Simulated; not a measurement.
**NbVTe3: one candidate of a structure search**

The task: take a trial cell of NbVTe3 to zero force and stress.

Method: DFT PBE, scalar-relativistic, plane waves, PAW.

## 1. The system as given

Symmetry: P6/mmm, No. 191, hexagonal system. The conventional cell has a = 5.157 Å, b = 5.157 Å, c = 6.168 Å, α = 90.00°, β = 90.00°, γ = 120.00°. Around Nb (site symmetry 6/mmm) lie 6 Te at 2.58 Å. Around V (site symmetry 6/mmm) lie 2 Nb at 3.08 Å. Te (site symmetry mmm) is surrounded by 4 Te at 2.58 Å and 2 Nb at 2.58 Å.

Coordinates:

```xyz
5
Lattice="5.1567 0.0000 0.0000 -2.5784 4.4659 0.0000 0.0000 0.0000 6.1681" Properties=species:S:1:pos:R:3 pbc="T T T"
Nb    0.0000    0.0000    3.0841
V     0.0000    0.0000    0.0000
Te    2.5784    0.0000    3.0841
Te   -1.2892    2.2329    3.0841
Te    1.2892    2.2329    3.0841
```

The cell is invented: random cell by space group and Wyckoff sites (P6/mmm, No. 191). Its size is a rough estimate.

## 2. A first look at the guess

input.yaml reads:

```yaml
crystal:
  lattice:
    - [5.15674211, 0.0, 0.0]
    - [-2.57837106, 4.46586967, 0.0]
    - [0.0, 0.0, 6.16811541]
  atoms:
    - { symbol: Nb, position: [0.0, 0.0, 0.5] }
    - { symbol: V, position: [0.0, 0.0, 0.0], spin: 2.0 }
    - { symbol: Te, position: [0.5, 0.0, 0.5] }
    - { symbol: Te, position: [0.0, 0.5, 0.5] }
    - { symbol: Te, position: [0.5, 0.5, 0.5] }
basis:
  ecutwfc: 420
kpoints:
  mp_grid: { grid: [6, 6, 4] }
hamiltonian:
  xc: pbe
scf:
  occupations: { method: gaussian, width: 0.1 }
  lower_state_search: "off"
output:
  forces: true
  stress: true
  eigenvalues: true
  populations: true
magnetization:
  spin_polarized: true
```

Launch:

```console
$ dft run input.yaml --threads 1 --pin off --max-ram 2560MiB --backend cpu --events-out ev --progress --plain --runs-dir out
```

What it wrote, shortened:

```text
Warning: RAYON_NUM_THREADS=1 ignored (pool sized by the plan → 1); use --threads N
[...]
Pseudopotentials: kind: paw
Pseudopotential: Nb, paw, valence charge 13, recommended cutoff 420 eV (normal), Nb.paw
Pseudopotential: V, paw, valence charge 13, recommended cutoff 420 eV (normal), V.paw
Pseudopotential: Te, paw, valence charge 16, recommended cutoff 420 eV (normal), Te.paw
Functional definition: PBE
[...]
Crystal: 5 atoms, lattice volume = 142.048 Å³
Basis set: ecut = 420 eV, 2775 PW (Γ), exchange–correlation on 72×72×90 points (8 copies of the dense FFT grid, shifted against one another)
Bands: 46, of which v1, the nominal top of the filled ones, is band 37 counted from 1 (36 counted from 0)
Symmetry: 24 space group operations
Space group: P6/mmm (ITA 191), of the structure as read, at distance tolerance 5.2e-5 Å
Magnetic group: BNS 191.233 (UNI 1463), of the structure as read, at distance tolerance 5.2e-5 Å
k-points: 21 of 144
[...]
Starting moments: Σ|m| = 2 μB on 1 of 5 sites
[...]
SCF iter   1: F=—  HF=-28392.833265 eV  |F-HF|=—  |Δ(HF+E_count)|=         —  Δρ=9.94e-2 (↑9.94e-2 ↓2.10e-2)  dr2=2.14e1  dr2_m=3.87e0  M=4.698 μB ∫|m|=4.790 μB  β_m=1.00  ethr=3.10e-3  ⟨swp⟩=7.0  Hψ=7943  notcnv=0
[...]
spin=Collinear: Kerker preconditioning applied to the charge; magnetization (m = ρ↑ − ρ↓) channel mixes plain (no charge-response kernel on spin).
[...]
SCF converged after 18 iterations
Magnetization: 3.9194 μB (38.9597 up, 35.0403 down)
Absolute magnetization: 4.2193 μB (∫|ρ↑−ρ↓|, with the PAW one-centre terms)
Spin contamination: 0.1972 ħ² per cell (⟨S²⟩ above its minimum at these occupations)
Per-site moments (μB) at R_I (Å): [(-0.11245472525318344, 1.0635780604226839), (3.245877689873475, 1.2721738033125), (0.0046905328538781625, 1.0635780604226839), (0.004690532853878252, 1.0635780604226839), (0.004690532853878179, 1.0635780604226839)]
Free energy (F): -28391.578528 eV
[...]
E sigma→0 (E₀):  -28391.558150 eV
Entropy (-TS):   -0.040758 eV (-8.152 meV/atom)
Fermi energy:    10.811448 eV
[...]
--- Forces (eV/Å), atoms counted from 1 ---
  atom   1  Nb    -0.00000000     0.00000000     0.00000000
  atom   2  V      0.00000000     0.00000000     0.00000000
  atom   3  Te    -0.00000000     0.00000000    -0.00000000
  atom   4  Te    -0.00000000     0.00000000     0.00000000
  atom   5  Te    -0.00000000     0.00000000     0.00000000
[...]
--- Stress (GPa, compression-positive) ---
       60.727844       0.000000      -0.000000
        0.000000      60.727844      -0.000000
       -0.000000      -0.000000      -6.232802
  P = ⅓ Tr σ = 38.4076 GPa (384.076 kbar)
--- Band table (eV; the first three rows and the last of 42) ---
[...]
--- Löwdin populations: 5 sites ---
  site symbol       q [e]    m [muB]
     0     Nb     13.8184    -0.1736
     1      V     12.6315     3.9611
     2     Te     15.6210     0.0060
     3     Te     15.6210     0.0060
     4     Te     15.6210     0.0060
  spilling = 0.009285 (of n_electrons = 74.000000)
```

Run time: 26 s. Hardware: 1 thread of Intel Xeon Platinum 8488C (Sapphire Rapids), shared host; peak memory 0.6 GiB.

Site by site:

| atom | moment in the atom's sphere (μB) | Löwdin electrons |
| --- | --- | --- |
| Nb1 | -0.11 | 13.82 |
| V2 | 3.25 | 12.63 |
| Te3 | 0.00 | 15.62 |
| Te4 | 0.00 | 15.62 |
| Te5 | 0.00 | 15.62 |

The Löwdin counts miss 0.69 of the 74 electrons, which the atomic orbitals do not span, so they are no charges.

From the probe: pressure 38.4 GPa, largest force 0.00 eV/Å, gap on this mesh none (metal). A cheap, loose relaxation comes first.

## 3. Rough relaxation on the coarse mesh

input.yaml, as its differences from that of step 2:

```diff
@@ -27 +27,6 @@
   spin_polarized: true
+relax:
+  adjacent_minimum: "off"
+  f_tol: 0.04
+  max_steps: 70
+  cell: { stress_tol: 0.4 }
```

Launch:

```console
$ dft run input.yaml --threads 1 --pin off --max-ram 2560MiB --backend cpu --events-out ev --progress --plain --runs-dir out
```

What it wrote:

```text
Warning: RAYON_NUM_THREADS=1 ignored (pool sized by the plan → 1); use --threads N
Engine: dft, x86_64-unknown-linux-gnu
Pseudopotentials: kind: paw
Pseudopotential: Nb, paw, valence charge 13, recommended cutoff 420 eV (normal), Nb.paw
Pseudopotential: V, paw, valence charge 13, recommended cutoff 420 eV (normal), V.paw
Pseudopotential: Te, paw, valence charge 16, recommended cutoff 420 eV (normal), Te.paw
Functional definition: PBE
  parameter kappa = 0.804
  parameter beta = 0.06672455060314922
  exchange = pbe_x(kappa = kappa, mu = beta*pi^2/3)
  correlation = pbe_c(beta = beta)
Crystal: 5 atoms, lattice volume = 142.048 Å³
Basis set: ecut = 420 eV, 2775 PW (Γ), exchange–correlation on 72×72×90 points (8 copies of the dense FFT grid, shifted against one another)
Bands: 46, of which v1, the nominal top of the filled ones, is band 37 counted from 1 (36 counted from 0)
Symmetry: 24 space group operations
Space group: P6/mmm (ITA 191), of the structure as read, at distance tolerance 5.2e-5 Å
Magnetic group: BNS 191.233 (UNI 1463), of the structure as read, at distance tolerance 5.2e-5 Å
k-points: 21 of 144
Non-local potential: Nb, projectors of the file, l = 0: 3, l = 1: 2, l = 2: 2, l = 3: 1
Non-local potential: V, projectors of the file, l = 0: 3, l = 1: 2, l = 2: 3, l = 3: 1
Non-local potential: Te, projectors of the file, l = 0: 2, l = 1: 2, l = 2: 2, l = 3: 2
PAW form: soft (Blöchl's): semilocal exchange-correlation on the pseudo side does not see the compensation charge
PAW one-centre angular grid: Nb, 590 points (default); XC on 64 Gauss nodes
PAW one-centre angular grid: V, 590 points (default); XC on 64 Gauss nodes
PAW one-centre angular grid: Te, 590 points (default); XC on 64 Gauss nodes
Initial density: superposition of atomic densities (chi_scale 0.1, normalization cell)
Starting moments: Σ|m| = 2 μB on 1 of 5 sites
Initial wavefunctions: pseudopotential atomic-orbital guess
Functional: x = pbe(κ = 0.804, μ = 0.2195149727645171), c = pbe(β = 0.06672455060314922)
SCF iter   1: F=—  HF=-28392.833265 eV  |F-HF|=—  |Δ(HF+E_count)|=         —  Δρ=9.94e-2 (↑9.94e-2 ↓2.10e-2)  dr2=2.14e1  dr2_m=3.87e0  M=4.698 μB ∫|m|=4.790 μB  β_m=1.00  ethr=3.10e-3  ⟨swp⟩=7.0  Hψ=7943  notcnv=0
preconditioner: auto → Kerker (q_TF=auto, 2.447 Å⁻¹)  [metal: Δε(μ)=0.018 eV  Ē_g=7.128 eV  σ=0.100 eV  W_gap=0.10  n_scr=28 (ndim 8)  ℏωp=16.5 eV  f_vac=0.135  D(μ)=1.88/eV (n_scr^D=8)]
spin=Collinear: Kerker preconditioning applied to the charge; magnetization (m = ρ↑ − ρ↓) channel mixes plain (no charge-response kernel on spin).
SCF iter   2: F=—  HF=-28391.647638 eV  |F-HF|=—  |Δ(HF+E_count)|=    1.19e0  Δρ=7.59e-2 (↑7.59e-2 ↓2.14e-2)  dr2=1.28e1  dr2_m=2.64e0  M=2.622 μB ∫|m|=3.013 μB  β_m=0.30  ethr=3.10e-3  ⟨swp⟩=3.3  Hψ=4301  notcnv=0  defer=106
SCF iter   3: F=—  HF=-28391.617807 eV  |F-HF|=—  |Δ(HF+E_count)|=   2.98e-2  Δρ=2.58e-2 (↑2.58e-2 ↓1.17e-2)  dr2=3.67e0  dr2_m=1.03e-1  M=4.328 μB ∫|m|=4.614 μB  β_m=1.00  ethr=3.10e-3  ⟨swp⟩=2.8  Hψ=3008  notcnv=0  defer=78
SCF iter   4: F=—  HF=-28391.837636 eV  |F-HF|=—  |Δ(HF+E_count)|=   2.20e-1  Δρ=7.29e-2 (↑7.29e-2 ↓1.39e-2)  dr2=1.39e1  dr2_m=2.07e0  M=2.565 μB ∫|m|=3.019 μB  β_m=0.30  ethr=3.10e-3  ⟨swp⟩=2.8  Hψ=2578  notcnv=0  defer=84
SCF iter   5: F=—  HF=-28391.461601 eV  |F-HF|=—  |Δ(HF+E_count)|=   3.76e-1  Δρ=5.16e-3 (↑5.16e-3 ↓3.13e-3)  dr2=1.65e-1  dr2_m=7.58e-3  M=3.778 μB ∫|m|=4.067 μB  β_m=1.00  ethr=3.10e-3  ⟨swp⟩=2.6  Hψ=2628  notcnv=0  defer=69
SCF iter   6: F=—  HF=-28391.544550 eV  |F-HF|=—  |Δ(HF+E_count)|=   8.29e-2  Δρ=1.60e-2 (↑1.60e-2 ↓2.42e-3)  dr2=6.22e-1  dr2_m=9.46e-2  M=4.083 μB ∫|m|=4.448 μB  β_m=1.00  ethr=2.23e-4  ⟨swp⟩=2.1  Hψ=2262  notcnv=0  defer=69
SCF iter   7: F=—  HF=-28391.519130 eV  |F-HF|=—  |Δ(HF+E_count)|=   2.54e-2  Δρ=4.47e-3 (↑3.69e-3 ↓4.47e-3)  dr2=1.90e-2  dr2_m=1.97e-2  M=3.915 μB ∫|m|=4.249 μB  β_m=0.30  ethr=2.23e-4  ⟨swp⟩=2.2  Hψ=2478  notcnv=0  defer=73
SCF iter   8: F=—  HF=-28391.548405 eV  |F-HF|=—  |Δ(HF+E_count)|=   2.93e-2  Δρ=6.23e-3 (↑6.23e-3 ↓3.20e-3)  dr2=3.46e-2  dr2_m=2.69e-2  M=3.866 μB ∫|m|=4.181 μB  β_m=0.30  ethr=2.57e-5  ⟨swp⟩=2.0  Hψ=2352  notcnv=0  defer=69
Mixer restart at iter 8: flushing history
spin-set hold released at iteration 8 (site moments contracting): the magnetisation degrees of freedom join the quasi-Newton model from the next iteration; the mixer history was flushed
SCF iter   9: F=—  HF=-28391.563523 eV  |F-HF|=—  |Δ(HF+E_count)|=   1.51e-2  Δρ=3.51e-3 (↑3.51e-3 ↓2.32e-3)  dr2=9.56e-2  dr2_m=8.50e-4  M=3.983 μB ∫|m|=4.338 μB  β_m=0.27  ethr=2.57e-5  ⟨swp⟩=2.0  Hψ=3108  notcnv=0  defer=69
SCF iter  10: F=—  HF=-28391.564084 eV  |F-HF|=—  |Δ(HF+E_count)|=   5.61e-4  Δρ=3.51e-3 (↑3.51e-3 ↓1.99e-3)  dr2=9.32e-3  dr2_m=9.16e-3  M=3.894 μB ∫|m|=4.210 μB  β_m=0.10  ethr=2.57e-5  ⟨swp⟩=2.0  Hψ=2166  notcnv=0  defer=69
SCF iter  11: F=—  HF=-28391.567994 eV  |F-HF|=—  |Δ(HF+E_count)|=   3.91e-3  Δρ=2.16e-3 (↑2.16e-3 ↓1.59e-3)  dr2=2.93e-3  dr2_m=4.12e-3  M=3.909 μB ∫|m|=4.228 μB  β_m=0.35  ethr=1.26e-5  ⟨swp⟩=1.0  Hψ=1882  notcnv=0  defer=69
SCF iter  12: F=—  HF=-28391.576554 eV  |F-HF|=—  |Δ(HF+E_count)|=   8.56e-3  Δρ=8.40e-4 (↑8.40e-4 ↓4.42e-4)  dr2=8.78e-4  dr2_m=4.13e-4  M=3.915 μB ∫|m|=4.224 μB  β_m=0.54  ethr=3.96e-6  ⟨swp⟩=2.0  Hψ=3570  notcnv=0  defer=69
SCF iter  13: F=—  HF=-28391.578250 eV  |F-HF|=—  |Δ(HF+E_count)|=   1.70e-3  Δρ=2.02e-4 (↑2.02e-4 ↓9.64e-5)  dr2=1.83e-4  dr2_m=7.19e-6  M=3.918 μB ∫|m|=4.220 μB  β_m=0.67  ethr=1.19e-6  ⟨swp⟩=2.1  Hψ=3543  notcnv=0  defer=70
SCF iter  14: F=—  HF=-28391.578506 eV  |F-HF|=—  |Δ(HF+E_count)|=   2.56e-4  Δρ=1.49e-4 (↑1.49e-4 ↓3.79e-5)  dr2=6.49e-5  dr2_m=7.81e-6  M=3.921 μB ∫|m|=4.220 μB  β_m=0.84  ethr=2.47e-7  ⟨swp⟩=2.2  Hψ=3372  notcnv=0  defer=73
SCF iter  15: F=—  HF=-28391.578527 eV  |F-HF|=—  |Δ(HF+E_count)|=   2.07e-5  Δρ=1.00e-4 (↑1.00e-4 ↓2.88e-5)  dr2=4.93e-5  dr2_m=3.20e-6  M=3.918 μB ∫|m|=4.217 μB  β_m=0.92  ethr=8.78e-8  ⟨swp⟩=2.0  Hψ=2239  notcnv=0  defer=73
SCF iter  16: F=—  HF=-28391.578532 eV  |F-HF|=—  |Δ(HF+E_count)|=   4.99e-6  Δρ=1.82e-4 (↑1.82e-4 ↓2.28e-5)  dr2=1.05e-4  dr2_m=1.00e-5  M=3.917 μB ∫|m|=4.216 μB  β_m=0.75  ethr=6.66e-8  ⟨swp⟩=1.7  Hψ=1989  notcnv=0  defer=73  recentre
SCF iter  17: F=—  HF=-28391.578529 eV  |F-HF|=—  |Δ(HF+E_count)|=   2.95e-6  Δρ=2.48e-5 (↑2.48e-5 ↓1.04e-5)  dr2=4.57e-6  dr2_m=1.69e-7  M=3.919 μB ∫|m|=4.218 μB  β_m=0.67  ethr=6.66e-8  ⟨swp⟩=1.5  Hψ=1958  notcnv=0  defer=73
SCF iter  18: F=-28391.578528 eV  HF=-28391.578528 eV  |F-HF|=1.40e-8  |Δ(HF+E_count)|=   2.28e-7  Δρ=6.39e-6 (↑6.39e-6 ↓1.97e-6)  dr2=9.21e-8  dr2_m=1.28e-8  M=3.919 μB ∫|m|=4.219 μB  ethr=1.35e-10  ⟨swp⟩=10.5  Hψ=8218  notcnv=0
SCF 1 converged in 18 iterations: F = -28391.578528 eV  dr2 = 9.21e-8
relax step   1: F+E_penalty+E_count = -28391.57852848 eV  Δ(F+E_penalty+E_count) = +0.000e0 eV  max|allowed force component| = 1.320e-28 eV/Å  Δτ_max = 0.0000 Å  P = +38.408 GPa  Ω = 142.048 Å³  (18 SCF iters, dr2 threshold 1.00e-7 eV, accepted)
[... from here on, the SCF cycles and remarks between the steps are left out ...]
relax step   2: F+E_penalty+E_count = -28395.64454291 eV  Δ(F+E_penalty+E_count) = -4.066e0 eV  max|allowed force component| = 1.220e-29 eV/Å  Δτ_max = 0.0000 Å  P = +19.966 GPa  Ω = 155.380 Å³  energy of the carried Pulay correction = -3.113e-3 eV  (13 SCF iters, dr2 threshold 5.00e-7 eV, accepted)
relax step   3: F+E_penalty+E_count = -28397.98449507 eV  Δ(F+E_penalty+E_count) = -2.340e0 eV  max|allowed force component| = 3.324e-29 eV/Å  Δτ_max = 0.0000 Å  P = +8.812 GPa  Ω = 165.406 Å³  energy of the carried Pulay correction = -5.441e-3 eV  (13 SCF iters, dr2 threshold 5.00e-7 eV, accepted)
relax step   4: F+E_penalty+E_count = -28399.05619151 eV  Δ(F+E_penalty+E_count) = -1.072e0 eV  max|allowed force component| = 2.971e-29 eV/Å  Δτ_max = 0.0000 Å  P = +3.735 GPa  Ω = 167.764 Å³  energy of the carried Pulay correction = -6.237e-3 eV  (14 SCF iters, dr2 threshold 5.00e-7 eV, accepted)
relax step   5: F+E_penalty+E_count = -28399.48731465 eV  Δ(F+E_penalty+E_count) = -4.311e-1 eV  max|allowed force component| = 7.279e-29 eV/Å  Δτ_max = 0.0000 Å  P = -1.894 GPa  Ω = 177.235 Å³  energy of the carried Pulay correction = -8.328e-3 eV  (14 SCF iters, dr2 threshold 5.00e-7 eV, accepted)
relax step   6: F+E_penalty+E_count = -28399.64844456 eV  Δ(F+E_penalty+E_count) = -1.611e-1 eV  max|allowed force component| = 6.227e-29 eV/Å  Δτ_max = 0.0000 Å  P = -0.752 GPa  Ω = 166.601 Å³  energy of the carried Pulay correction = -6.497e-3 eV  (14 SCF iters, dr2 threshold 5.00e-7 eV, accepted)
relax step   7: F+E_penalty+E_count = -28399.78316074 eV  Δ(F+E_penalty+E_count) = -1.347e-1 eV  max|allowed force component| = 2.966e-29 eV/Å  Δτ_max = 0.0000 Å  P = -0.476 GPa  Ω = 157.604 Å³  energy of the carried Pulay correction = -4.883e-3 eV  (19 SCF iters, dr2 threshold 5.00e-7 eV, accepted)
relax step   8: F+E_penalty+E_count = -28399.88709783 eV  Δ(F+E_penalty+E_count) = -1.039e-1 eV  max|allowed force component| = 2.924e-29 eV/Å  Δτ_max = 0.0000 Å  P = +0.480 GPa  Ω = 148.996 Å³  energy of the carried Pulay correction = -3.241e-3 eV  (12 SCF iters, dr2 threshold 5.00e-7 eV, accepted)
relax step   9: F+E_penalty+E_count = -28399.88868948 eV  Δ(F+E_penalty+E_count) = -1.592e-3 eV  max|allowed force component| = 5.196e-29 eV/Å  Δτ_max = 0.0000 Å  P = -0.086 GPa  Ω = 150.464 Å³  energy of the carried Pulay correction = -3.557e-3 eV  (9 SCF iters, dr2 threshold 5.00e-7 eV, accepted)
relax step  10: F+E_penalty+E_count = -28399.99351010 eV  Δ(F+E_penalty+E_count) = -1.048e-1 eV  max|allowed force component| = 4.586e-29 eV/Å  Δτ_max = 0.0000 Å  P = +1.123 GPa  Ω = 150.464 Å³  stress off target by 1.68e0 GPa  SCF on the basis re-selected at this cell (its energy is not comparable with the rows above)  (11 SCF iters)
relax step  11: F+E_penalty+E_count = -28400.00768912 eV  Δ(F+E_penalty+E_count) = -1.418e-2 eV  max|allowed force component| = 4.628e-29 eV/Å  Δτ_max = 0.0000 Å  P = +0.234 GPa  Ω = 152.581 Å³  energy of the carried Pulay correction = -3.561e-4 eV  (8 SCF iters, dr2 threshold 5.00e-7 eV, accepted)
relax step  12: F+E_penalty+E_count = -28400.00802783 eV  Δ(F+E_penalty+E_count) = -3.387e-4 eV  max|allowed force component| = 4.817e-29 eV/Å  Δτ_max = 0.0000 Å  P = +0.232 GPa  Ω = 152.581 Å³  stress off target by 3.53e-1 GPa  SCF on the basis re-selected at this cell (its energy is not comparable with the rows above)  (7 SCF iters)
basis re-selected at this cell: Δ(F+E_penalty+E_count) = -3.387e-4 eV, ΔP = -0.002 GPa vs the last step (what re-selecting the basis moved, of the pressure what is left beyond the Pulay correction that the steps carried, after the strain that the cell walked since its last selection, with what the two solves' SCF thresholds leave and, on support functions, any second-order correction that the steps lacked; it is no measure of the basis error at this ecutwfc). This SCF's stress stands 3.53e-1 GPa from its target on what of the cell is left free (relax.cell.stress_tol is 4.00e-1 GPa) and its largest allowed force component is 4.82e-29 eV/Å (relax.f_tol is 4.00e-2 eV/Å): within both
SCF converged after 7 iterations
Magnetization: 1.6417 μB (37.8209 up, 36.1791 down)
Absolute magnetization: 2.6464 μB (∫|ρ↑−ρ↓|, with the PAW one-centre terms)
Spin contamination: 0.3532 ħ² per cell (⟨S²⟩ above its minimum at these occupations)
Per-site moments (μB) at R_I (Å): [(-0.23991976704091122, 0.9511147063377862), (1.5886215052126798, 0.9511147063377862), (-0.032845763276389855, 1.274849972009928), (-0.0328457632763896, 1.274849972009928), (-0.03284576327638971, 1.274849972009928)]
Free energy (F): -28400.008028 eV
Harris-Foulkes:  -28400.008028 eV  (|F-HF|=7.64e-11)
Internal energy: -28399.971024 eV  (E = F + TS)
E sigma→0 (E₀):  -28399.989526 eV
Entropy (-TS):   -0.037004 eV (-7.401 meV/atom)
Fermi energy:    9.139793 eV
--- Per-component energies (eV) ---
  E_band       = -1211.573466
  E_kinetic    = 1272.374502
  E_local      = -6955.193534  (includes V_loc(G=0)·N_el)
  E_nonlocal   = -845.222024
  E_hartree    = 3727.514847
  E_xc         = -674.688954
  E_vxc        = -685.094044  (∫ρ·V_xc dr)
  E_paw        = -18178.746223  (= ΣΔE_a)
  E_vpaw       = -1453.469666  (= ΣTr[D̂ρ^β])
  E_aug_tail   = -0.000209  (compensation charges beyond the density's cutoff)
  E_ewald      = -6746.009429
  E_smearing   = -0.037004  (= −TS)
  E_closure    = 0.000000  (closes the sum)
  Σ components = -28400.008028   (vs F -28400.008028, Δ=0.00e0)
--- Forces (eV/Å), atoms counted from 1 ---
  atom   1  Nb    -0.00000000    -0.00000000     0.00000000
  atom   2  V      0.00000000    -0.00000000     0.00000000
  atom   3  Te     0.00000000     0.00000000     0.00000000
  atom   4  Te     0.00000000     0.00000000     0.00000000
  atom   5  Te     0.00000000     0.00000000     0.00000000
  max |Σ_I F_I| component: 9.57e-29 eV/Å
--- Stress (GPa, compression-positive) ---
        0.352983       0.000000       0.000000
       -0.000000       0.352983       0.000000
        0.000000       0.000000      -0.009946
  P = ⅓ Tr σ = 0.2320 GPa (2.320 kbar)
--- Band table (eV; the first three rows and the last of 42) ---
  k-point 0 ↑: bands = ["-55.5758", "-45.8381", "-29.6552", "-29.5320", "-29.5320", "-28.1465", "-28.1348", "-28.1348", "-28.0759", "-28.0759", "-28.0399", "-27.9780", "-27.9511", "-27.9511", "-27.8906", "-27.8906", "-27.8878", "-27.8801", "-27.8568", "-27.8568", "-22.0299", "-22.0299", "-21.6349", "-4.1207", "-1.0069", "-1.0069", "2.8527", "4.3856", "4.3856", "5.7422", "6.2904", "6.4585", "6.4585", "8.0849", "8.5696", "8.5696", "9.0058", "9.0058", "10.0045", "10.0045", "10.3065", "10.5630", "12.1111", "12.1111", "12.4354", "12.4354"]
[... 3 lines left out ...]
--- Relaxed structure (10 steps of the walk, 10 accepted, 2 SCFs on fresh bases) ---
  F+E_penalty+E_count = -28400.00802783 eV   max|allowed force component| = 4.817e-29 eV/Å   (the final SCF, on the basis selected at the relaxed cell)
  cell:  # Å, volume = 152.5808 Å³
    - [6.181090773381471, 3.4601830377168134e-9, -8.882693909596612e-34]
    - [-3.090545389687342, 5.352981631115865, -5.449188350600658e-34]
    - [-1.5178321053380307e-34, -1.2142656842704289e-33, 4.6114652428498735]
  atoms:
    - { symbol: Nb, position: [-1.224099917803931e-35, -8.969043236607741e-36, 0.4999999999999999] }
    - { symbol: V, position: [-1.261302011214055e-35, 4.170766556825817e-36, 2.1308930352835704e-36] }
    - { symbol: Te, position: [0.4999999999999999, 1.1341956384967885e-34, 0.4999999999999999] }
    - { symbol: Te, position: [6.898780992818122e-35, 0.4999999999999999, 0.4999999999999999] }
    - { symbol: Te, position: [0.4999999999999999, 0.4999999999999999, 0.4999999999999999] }
--- Löwdin populations: 5 sites ---
  site symbol       q [e]    m [muB]
     0     Nb     13.1495    -0.3884
     1      V     12.4421     2.1715
     2     Te     16.0304    -0.0576
     3     Te     16.0304    -0.0576
     4     Te     16.0304    -0.0576
  spilling = 0.004288 (of n_electrons = 74.000000)
```

Wall time 4.2 min (1 thread of Intel Xeon Platinum 8488C (Sapphire Rapids), shared host); peak memory 0.65 GiB.

Relaxation path:

```csv
step,energy from step 1 (eV/cell),largest force component (eV/Å),pressure (GPa),volume (Å³)
1,0.0000,0.0000,38.41,142.05
2,-4.0660,0.0000,19.97,155.38
3,-6.4060,0.0000,8.81,165.41
4,-7.4777,0.0000,3.74,167.76
5,-7.9088,0.0000,-1.89,177.23
6,-8.0699,0.0000,-0.75,166.60
7,-8.2046,0.0000,-0.48,157.60
8,-8.3086,0.0000,0.48,149.00
9,-8.3102,0.0000,-0.09,150.46
10,-8.4150,0.0000,1.12,150.46
11,-8.4292,0.0000,0.23,152.58
12,-8.4295,0.0000,0.23,152.58
```

Step 1 is the start. Steps 10, 12 each repeat the geometry before them on a plane-wave basis chosen anew, so the energy can jump there without any move.

|  | before | after | change |
| --- | --- | --- | --- |
| a (Å) | 5.157 | 6.181 | +19.9 % |
| b (Å) | 5.157 | 6.181 | +19.9 % |
| c (Å) | 6.168 | 4.611 | -25.2 % |
| volume (Å³/atom) | 28.41 | 30.52 | +7.4 % |
| shortest distance (Å) | 2.578 | 2.306 | -10.6 % |
| space group (0.01 Å) | P6/mmm | P6/mmm | same |

Forces and stress were held to the start's 24 operations: a distortion of lower symmetry was not tested.

Per atom:

| atom | moment in the atom's sphere (μB) | Löwdin electrons |
| --- | --- | --- |
| Nb1 | -0.24 | 13.15 |
| V2 | 1.59 | 12.44 |
| Te3 | -0.03 | 16.03 |
| Te4 | -0.03 | 16.03 |
| Te5 | -0.03 | 16.03 |

The Löwdin counts miss 0.32 of the 74 electrons, which the atomic orbitals do not span, so they are no charges.

(Part 1 of 2 ends here.)
